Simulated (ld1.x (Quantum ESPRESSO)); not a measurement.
# Pseudopotential generation for Te: TM, LDA (PW92)

Aim: build the potential from the settings below, then test how well it stands in for the atom: other configurations, scattering, ghost states and the plane-wave cutoff that it needs.

The numbers are computed with ld1.x (Quantum ESPRESSO) 7.5 (LDA (PW92), scalar-relativistic, spin-unpolarised reference atom).

### Step 1. Starting point

The settings as typed:

- element: tellurium (Te, Z = 52)
- type: norm-conserving Troullier–Martins (Kleinman–Bylander form)
- frozen core: [Kr]
- valence charge: 16
- reference configuration: 4d10 5s2 5p3 (charge +1)
- partial waves: 5s (bound): rc 1.35 bohr; 5p (bound): rc 1.95 bohr; 4d (bound): rc 1.20 bohr
- local potential: all-electron potential smoothed inside 1.95 bohr (lloc = -1)
- core correction: Bessel-smoothed model core, default radius (core density twice the valence density)

The outer shells as boxes (Hund's rule for the drawing; the calculation is spin-unpolarised):

```
[Kr] core
4d [↑↓][↑↓][↑↓][↑↓][↑↓]
5s [↑↓]
5p [↑ ][↑ ][↑ ]
```

The nodes and maxima of the atom's own shells, from an earlier all-electron run, set the scale for the radii.

All-electron outer shells of the reference configuration (LDA (PW92), scalar-relativistic, ld1.x):

```
shell  level (eV)  outermost node (bohr)  outermost maximum (bohr)
   4s     -173.08                   0.38                      0.70
   4p     -123.28                   0.38                      0.74
   4d      -50.75                   0.36                      0.81
   5s      -23.73                   0.91                      1.77
   5p      -13.89                   1.00                      2.09
```

### Step 2. Generating the potential

The input, Te.in:

```
 &input
   title='Te', zed=52., rel=1, dft='PW', iswitch=3,
   config='[Kr] 4d10 5s2 5p3',
   nld=3, rlderiv=2.15, eminld=-6.0, emaxld=5.0, deld=0.02
 /
 &inputp
   pseudotype=2, tm=.true., lloc=-1, rcloc=1.95,
   nlcc=.true., new_core_ps=.true.,
   file_pseudopw='Te.UPF', file_wfcaegen='ae.wfc', file_wfcncgen='nc.wfc', file_beta='beta', file_chi='chi'
 /
3
5S  1  0   2.00   0.00  1.35  1.35  0.0
5P  2  1   3.00   0.00  1.95  1.95  0.0
4D  3  2  10.00   0.00  1.20  1.20  0.0
 &test
   configts(1)='4d10 5s2 5p3'
 /
```

Started as:

```sh
$ ld1.x < Te.in > Te.out
```

The output, Te.out (without the banner and most projector matrices):

```text
     Program LD1 v.7.5
     --------------------------- All-electron run ----------------------------

     Te
     scalar relativistic calculation

     atomic number is 52.00
     dft =PW   lsd =0 sic =0 latt =0  beta=0.20 tr2=1.0E-14
     Exchange-correlation= PW
                           (   1   4   0   0   0   0   0)
     mesh =1245 r(mesh) =  99.36066 a.u. xmin = -7.00 dx = 0.01250
     1 Ry =  13.60569312 eV, c = 137.03599908

     n l     nl                  e(Ry)          e(Ha)          e(eV)
     1 0     1S 1( 2.00)     -2322.7503     -1161.3752    -31602.6279
     2 0     2S 1( 2.00)      -356.8327      -178.4164     -4854.9563
     2 1     2P 1( 6.00)      -320.5789      -160.2895     -4361.6986
     3 0     3S 1( 2.00)       -71.5100       -35.7550      -972.9431
     3 1     3P 1( 6.00)       -59.7242       -29.8621      -812.5894
     4 0     4S 1( 2.00)       -12.7213        -6.3607      -173.0822
     4 1     4P 1( 6.00)        -9.0608        -4.5304      -123.2779
     3 2     3D 1(10.00)       -41.8517       -20.9258      -569.4209
     4 2     4D 1(10.00)        -3.7301        -1.8650       -50.7500
     5 0     5S 1( 2.00)        -1.7443        -0.8722       -23.7330
     5 1     5P 1( 3.00)        -1.0210        -0.5105       -13.8909

     final scf error:  9.1E-15 reached in  32 iterations

     Etot =  -13576.968285 Ry,   -6788.484143 Ha, -184724.064028 eV

     Ekin =   14221.963289 Ry,    7110.981644 Ha,  193499.668115 eV
     Encl =  -32821.246674 Ry,  -16410.623337 Ha, -446555.810160 eV
     Eh   =    5361.450140 Ry,    2680.725070 Ha,   72946.245301 eV
     Exc  =    -339.135040 Ry,    -169.567520 Ha,   -4614.167283 eV

     normalization and overlap integrals

     s(1S/1S) =  1.000000  <r> =   0.0278  <r2> =    0.0010  r(max) =   0.0181
     s(2S/2S) =  1.000000  <r> =   0.1200  <r2> =    0.0170  r(max) =   0.1014
     s(2P/2P) =  1.000000  <r> =   0.1048  <r2> =    0.0134  r(max) =   0.0810
     s(3S/3S) =  1.000000  <r> =   0.3226  <r2> =    0.1190  r(max) =   0.2934
     s(3P/3P) =  1.000000  <r> =   0.3206  <r2> =    0.1192  r(max) =   0.2861
     s(4S/4S) =  1.000000  <r> =   0.7646  <r2> =    0.6612  r(max) =   0.7038
     s(4P/4P) =  1.000000  <r> =   0.8212  <r2> =    0.7696  r(max) =   0.7399
     s(3D/3D) =  1.000000  <r> =   0.2970  <r2> =    0.1045  r(max) =   0.2372
     s(4D/4D) =  1.000000  <r> =   0.9716  <r2> =    1.1102  r(max) =   0.8076
     s(5S/5S) =  1.000000  <r> =   2.0240  <r2> =    4.6296  r(max) =   1.7749
     s(5P/5P) =  1.000000  <r> =   2.4725  <r2> =    6.9722  r(max) =   2.0881

     ------------------------ End of All-electron run ------------------------

     --------------------- Generating NC pseudopotential ---------------------

      Generating local potential from pseudized AE potential:
      Matching radius rcloc =   1.9500

      Local pseudo, rcloc= 1.962 Estimated cut-off energy=     6.25 Ry

      Computing core charge for nlcc:

       r > 0.58 : true rho core
      Core charge pseudized with two Bessel functions
      Integrated core pseudo-charge :  15.73

      Wfc   5S  rcut= 1.348  Using Troullier-Martins method

      Wfc   5P  rcut= 1.962  Using Troullier-Martins method

      Wfc   4D  rcut= 1.190  Using Troullier-Martins method

     ------------------- End of pseudopotential generation -------------------

     [... the all-electron block is printed once more ...]


     Computing logarithmic derivative in   2.15443
     Computing logarithmic derivative in   2.15443
     Computing the partial wave expansion
     R is outside the sphere for l=    0 j= 0.00
     R is outside the sphere for l=    1 j= 0.00
     R is outside the sphere for l=    2 j= 0.00

     ---------------------- Testing the pseudopotential ----------------------

     Te
     scalar relativistic calculation

     atomic number is 52.00   valence charge is 16.00
     dft =PW   lsd =0 sic =0 latt =0  beta=0.20 tr2=1.0E-14
     mesh =1245 r(mesh) =  99.36066 xmin = -7.00 dx = 0.01250

     n l     nl             e AE (Ry)        e PS (Ry)    De AE-PS (Ry)
     3 2     4D   1(10.00)       -3.73006       -3.73010        0.00004
     1 0     5S   1( 2.00)       -1.74434       -1.74432       -0.00002
     2 1     5P   1( 3.00)       -1.02096       -1.02096        0.00000

     eps = 6.9E-15  iter =  6

     Etot =  -13576.968285 Ry,   -6788.484143 Ha, -184724.064028 eV
     Etotps =  -235.509313 Ry,    -117.754656 Ha,   -3204.267436 eV

     Ekin =     129.365812 Ry,      64.682906 Ha,    1760.111544 eV
     Encl =    -366.442757 Ry,    -183.221379 Ha,   -4985.707704 eV
     Ehrt =     150.460432 Ry,      75.230216 Ha,    2047.118460 eV
     Ecxc =     -72.205836 Ry,     -36.102918 Ha,    -982.410451 eV
     (Ecc =     -44.516686 Ry,     -22.258343 Ha,    -605.680368 eV)
     Epseu=     -76.686963 Ry,     -38.343482 Ha,   -1043.379286 eV

     ---------------------- End of pseudopotential test ----------------------
```

Wall time 2.2 s (1 thread of Neoverse-V1, shared host). This counts the later configuration tests of the new file too.

All-electron and pseudo partial waves u(r) = r·R(r), from the program's wave files:

| r (bohr) | 4d AE | 4d PS |
| --- | --- | --- |
| 0.098 | -0.3459 | 0.0107 |
| 0.195 | -0.5986 | 0.0785 |
| 0.292 | -0.3418 | 0.2316 |
| 0.390 | 0.1276 | 0.4591 |
| 0.488 | 0.5631 | 0.7092 |
| 0.585 | 0.8681 | 0.9206 |
| 0.682 | 1.0400 | 1.0572 |
| 0.780 | 1.1051 | 1.1114 |
| 0.878 | 1.0946 | 1.0970 |
| 0.975 | 1.0381 | 1.0387 |
| 1.072 | 0.9562 | 0.9562 |
| 1.170 | 0.8620 | 0.8620 |
| 1.268 | 0.7655 | 0.7655 |
| 1.365 | 0.6731 | 0.6731 |
| 1.463 | 0.5862 | 0.5862 |
| 1.560 | 0.5079 | 0.5079 |
| 1.658 | 0.4372 | 0.4372 |
| 1.755 | 0.3753 | 0.3753 |
| 1.852 | 0.3212 | 0.3212 |
| 1.950 | 0.2736 | 0.2736 |
| 2.047 | 0.2330 | 0.2330 |
| 2.145 | 0.1976 | 0.1976 |
| 2.242 | 0.1676 | 0.1676 |
| 2.340 | 0.1417 | 0.1417 |
| 2.438 | 0.1197 | 0.1197 |
| 2.535 | 0.1012 | 0.1012 |

(Continued in part 2 of 2.)
